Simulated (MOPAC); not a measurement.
# C2H4OSi (SMILES O=C1C[SiH2]1): levels of theory compared

Aim: a comparison of 5 runs (AM1, PM3, PM6, PM6-D3H4, PM7) of C2H4OSi. 

The calculation is run with MOPAC 23.2.5.

6 further runs of the same task are left out: 1 that didn't finish, 5 set aside as unsound or not needed.

### 1 The molecule

C2H4OSi has 8 atoms, charge 0, and is taken as a singlet. As SMILES, `O=C1C[SiH2]1`. The coordinates come from a GFN2-xTB relaxation.

Bond lengths: O1–C2 1.196 Å, C2–C3 1.495 Å, C2–Si4 1.884 Å, C3–Si4 1.913 Å, C3–H5 1.083 Å, C3–H6 1.084 Å, Si4–H7 1.449 Å, Si4–H8 1.448 Å. Some angles: O1–C2–C3 139.0°, O1–C2–Si4 152.8°, C3–C2–Si4 67.8°, C2–C3–Si4 65.8°, C2–Si4–C3 46.4°, C2–C3–H5 115.7°, C2–C3–H6 114.6°, Si4–C3–H5 124.0°, Si4–C3–H6 119.0°, C2–Si4–H7 119.3°.

### 2 Energy and forces at AM1 (run 1)

calc.mop

```
AM1 DISP GRADIENTS BONDS 1SCF AUX(PRECISION=6) THREADS=1
gradient of C2H4OSi

O -0.429110 1 0.568530 1 2.135690 1
C -0.249300 1 0.255310 1 0.995680 1
C 0.563930 1 0.691600 1 -0.180010 1
Si -0.441610 1 -0.909190 1 -0.472930 1
H 1.635830 1 0.714380 1 -0.026770 1
H 0.231130 1 1.613620 1 -0.642160 1
H -1.591050 1 -0.769570 1 -1.343580 1
H 0.280190 1 -2.164670 1 -0.465910 1
```

The run is started by

```console
$ mopac calc.mop
```

calc.out:

```text
MOPAC v23.2.5
AM1 CALCULATION RESULTS
[...]
           Empirical Formula: C2 H4 O Si  =     8 atoms
      MOLECULAR POINT GROUP   :   Cs
[...]
     SCF FIELD WAS ACHIEVED
[...]
                              SUM =          1.94901 KCAL/MOL = FINAL HEAT OF FORMATION
          TOTAL ENERGY            =       -713.37541 EV
          ELECTRONIC ENERGY       =      -1939.88196 EV
          CORE-CORE REPULSION     =       1226.50655 EV
          COSMO AREA              =        111.96 SQUARE ANGSTROMS
          COSMO VOLUME            =        100.22 CUBIC ANGSTROMS
          GRADIENT NORM           =         96.97799          =       34.28690 PER ATOM
          IONIZATION POTENTIAL    =          9.408528 EV
          HOMO LUMO ENERGIES (EV) =         -9.409 -0.064
          NO. OF FILLED LEVELS    =         11
          MOLECULAR WEIGHT        =         72.1385         POINT GROUP:  Cs
[...]
                             CARTESIAN COORDINATES
   1    O       -0.429110000     0.568530000     2.135690000
   2    C       -0.249300000     0.255310000     0.995680000
   3    C        0.563930000     0.691600000    -0.180010000
   4   Si       -0.441610000    -0.909190000    -0.472930000
   5    H        1.635830000     0.714380000    -0.026770000
   6    H        0.231130000     1.613620000    -0.642160000
   7    H       -1.591050000    -0.769570000    -1.343580000
   8    H        0.280190000    -2.164670000    -0.465910000
           Empirical Formula: C2 H4 O Si  =     8 atoms
      MOLECULAR POINT GROUP   :   Cs
[...]
              NET ATOMIC CHARGES AND DIPOLE CONTRIBUTIONS
  ATOM NO.   TYPE          CHARGE      No. of ELECS.   s-Pop       p-Pop
    1          O          -0.193499        6.1935     1.89962     4.29388
    2          C           0.046824        3.9532     1.29375     2.65943
    3          C          -0.495577        4.4956     1.26652     3.22906
    4         Si           0.637904        3.3621     0.86245     2.49964
    5          H           0.135759        0.8642     0.86424
    6          H           0.133952        0.8660     0.86605
    7          H          -0.133131        1.1331     1.13313
    8          H          -0.132233        1.1322     1.13223
 DIPOLE           X         Y         Z       TOTAL
 POINT-CHG.    -0.298    -1.532    -2.057     2.582
 HYBRID         0.492     0.734     0.001     0.884
 SUM            0.194    -0.798    -2.057     2.214
[...]
 * JOB ENDED NORMALLY *
[...]
```

Run time: 0.02 s. Hardware: 1 thread of Intel Xeon 6975P-C (Granite Rapids), shared host.

### 3 Energy and forces at PM3 (run 2)

job.mop

```
DISP BONDS GRADIENTS 1SCF PM3 AUX(PRECISION=6) T=10M THREADS=1
C2H4OSi gradient

O     -0.429110 +1     0.568530 +1     2.135690 +1
C     -0.249300 +1     0.255310 +1     0.995680 +1
C      0.563930 +1     0.691600 +1    -0.180010 +1
Si    -0.441610 +1    -0.909190 +1    -0.472930 +1
H      1.635830 +1     0.714380 +1    -0.026770 +1
H      0.231130 +1     1.613620 +1    -0.642160 +1
H     -1.591050 +1    -0.769570 +1    -1.343580 +1
H      0.280190 +1    -2.164670 +1    -0.465910 +1
```

The run is started by

```console
$ mopac job.mop
```

job.out:

```text
MOPAC v23.2.5
PM3 CALCULATION RESULTS
[...]
           Empirical Formula: C2 H4 O Si  =     8 atoms
      MOLECULAR POINT GROUP   :   Cs
[...]
     SCF FIELD WAS ACHIEVED
[...]
                              SUM =         -1.55563 KCAL/MOL = FINAL HEAT OF FORMATION
          TOTAL ENERGY            =       -663.09236 EV
          ELECTRONIC ENERGY       =      -1820.84686 EV
          CORE-CORE REPULSION     =       1157.75449 EV
          COSMO AREA              =        111.96 SQUARE ANGSTROMS
          COSMO VOLUME            =        100.22 CUBIC ANGSTROMS
          GRADIENT NORM           =         60.14500          =       21.26447 PER ATOM
          IONIZATION POTENTIAL    =          8.911152 EV
          HOMO LUMO ENERGIES (EV) =         -8.911 -0.246
          NO. OF FILLED LEVELS    =         11
          MOLECULAR WEIGHT        =         72.1385         POINT GROUP:  Cs
[...]
                             CARTESIAN COORDINATES
   1    O       -0.429110000     0.568530000     2.135690000
   2    C       -0.249300000     0.255310000     0.995680000
   3    C        0.563930000     0.691600000    -0.180010000
   4   Si       -0.441610000    -0.909190000    -0.472930000
   5    H        1.635830000     0.714380000    -0.026770000
   6    H        0.231130000     1.613620000    -0.642160000
   7    H       -1.591050000    -0.769570000    -1.343580000
   8    H        0.280190000    -2.164670000    -0.465910000
           Empirical Formula: C2 H4 O Si  =     8 atoms
      MOLECULAR POINT GROUP   :   Cs
[...]
              NET ATOMIC CHARGES AND DIPOLE CONTRIBUTIONS
  ATOM NO.   TYPE          CHARGE      No. of ELECS.   s-Pop       p-Pop
    1          O          -0.235114        6.2351     1.85256     4.38255
    2          C           0.174501        3.8255     1.24274     2.58276
    3          C          -0.373972        4.3740     1.19871     3.17526
    4         Si           0.415283        3.5847     0.98931     2.59541
    5          H           0.099942        0.9001     0.90006
    6          H           0.100149        0.8999     0.89985
    7          H          -0.090781        1.0908     1.09078
    8          H          -0.090006        1.0900     1.09001
 DIPOLE           X         Y         Z       TOTAL
 POINT-CHG.    -0.149    -1.093    -1.732     2.053
 HYBRID         0.487     0.541    -0.290     0.784
 SUM            0.338    -0.553    -2.022     2.123
[...]
 * JOB ENDED NORMALLY *
[...]
```

Wall time 0.02 s (1 thread of Intel Xeon 6975P-C (Granite Rapids), shared host).

Runs 3 to 4 aren't shown in full; the table further down has their settings and results.

### 4 Energy and gradient at PM7 (run 5)

job.mop

```
PM7 1SCF DISP GRADIENTS BONDS AUX(PRECISION=9) THREADS=1
C2H4OSi, PM7

O -0.429110 1 0.568530 1 2.135690 1
C -0.249300 1 0.255310 1 0.995680 1
C 0.563930 1 0.691600 1 -0.180010 1
Si -0.441610 1 -0.909190 1 -0.472930 1
H 1.635830 1 0.714380 1 -0.026770 1
H 0.231130 1 1.613620 1 -0.642160 1
H -1.591050 1 -0.769570 1 -1.343580 1
H 0.280190 1 -2.164670 1 -0.465910 1
```

The run is started by

```console
$ mopac job.mop
```

job.out:

```text
MOPAC v23.2.5
PM7 CALCULATION RESULTS
[...]
           Empirical Formula: C2 H4 O Si  =     8 atoms
      MOLECULAR POINT GROUP   :   Cs
[...]
     SCF FIELD WAS ACHIEVED
[...]
                              SUM =        -12.71634 KCAL/MOL = FINAL HEAT OF FORMATION
          TOTAL ENERGY            =       -695.26667 EV
          ELECTRONIC ENERGY       =      -1922.92716 EV
          CORE-CORE REPULSION     =       1227.66050 EV
          COSMO AREA              =        111.96 SQUARE ANGSTROMS
          COSMO VOLUME            =        100.22 CUBIC ANGSTROMS
          GRADIENT NORM           =         62.38874          =       22.05775 PER ATOM
          IONIZATION POTENTIAL    =          9.520476 EV
          HOMO LUMO ENERGIES (EV) =         -9.520 -0.475
          NO. OF FILLED LEVELS    =         11
          MOLECULAR WEIGHT        =         72.1385         POINT GROUP:  Cs
[...]
                             CARTESIAN COORDINATES
   1    O       -0.429110000     0.568530000     2.135690000
   2    C       -0.249300000     0.255310000     0.995680000
   3    C        0.563930000     0.691600000    -0.180010000
   4   Si       -0.441610000    -0.909190000    -0.472930000
   5    H        1.635830000     0.714380000    -0.026770000
   6    H        0.231130000     1.613620000    -0.642160000
   7    H       -1.591050000    -0.769570000    -1.343580000
   8    H        0.280190000    -2.164670000    -0.465910000
           Empirical Formula: C2 H4 O Si  =     8 atoms
      MOLECULAR POINT GROUP   :   Cs
[...]
              NET ATOMIC CHARGES AND DIPOLE CONTRIBUTIONS
  ATOM NO.   TYPE          CHARGE      No. of ELECS.   s-Pop       p-Pop       d-Pop
    1          O          -0.304673        6.3047     1.87920     4.42548
    2          C           0.376665        3.6233     1.13621     2.48713
    3          C          -0.565995        4.5660     1.06380     3.50219
    4         Si           0.000845        3.9992     0.85427     3.00110     0.14378
    5          H           0.202745        0.7973     0.79726
    6          H           0.202522        0.7975     0.79748
    7          H           0.043500        0.9565     0.95650
    8          H           0.044391        0.9556     0.95561
 DIPOLE           X         Y         Z       TOTAL
 POINT-CHG.     0.187    -0.611    -1.867     1.974
 HYBRID         0.286     0.549     0.278     0.679
 SUM            0.473    -0.061    -1.589     1.659
[...]
 * JOB ENDED NORMALLY *
[...]
```

It took 0.02 s on 1 thread of Intel Xeon 6975P-C (Granite Rapids), shared host.

### 5 Overview of the runs

```tsv
run	level	heat of formation (kcal/mol)	dipole moment (D)	HOMO energy (eV)	LUMO energy (eV)	wall time
1	AM1	1.95	2.21	-9.41	-0.06	0.02 s
2	PM3	-1.56	2.12	-8.91	-0.25	0.02 s
3	PM6	0.34	3.88	-8.50	-0.58	0.02 s
4	PM6-D3H4	1.84	3.88	-8.50	-0.58	0.04 s
5	PM7	-12.72	1.66	-9.52	-0.47	0.02 s
```

### 6 What came out

```
                                        quantity           value
                             run 5: total energy    -25.55058 Eh
                            run 5: dipole moment          1.66 D
                              run 5: HOMO energy        -9.52 eV
                              run 5: LUMO energy        -0.47 eV
                            run 5: HOMO–LUMO gap         9.04 eV
                        run 5: dispersion energy    -0.70 kJ/mol
run 5: heat of formation at this unrelaxed shape  -12.7 kcal/mol
                 run 5: largest force on an atom      1.837 eV/Å
```

**Reading.** The dipole moment (its size) runs from 1.66 D (PM7) to 3.88 D (PM6). The HOMO–LUMO gap runs from 7.92 eV (PM6) to 9.35 eV (AM1). Force-field and semi-empirical energies have zeros of their own, so their totals don't compare. All runs together took 0.12 s, the longest 0.04 s.
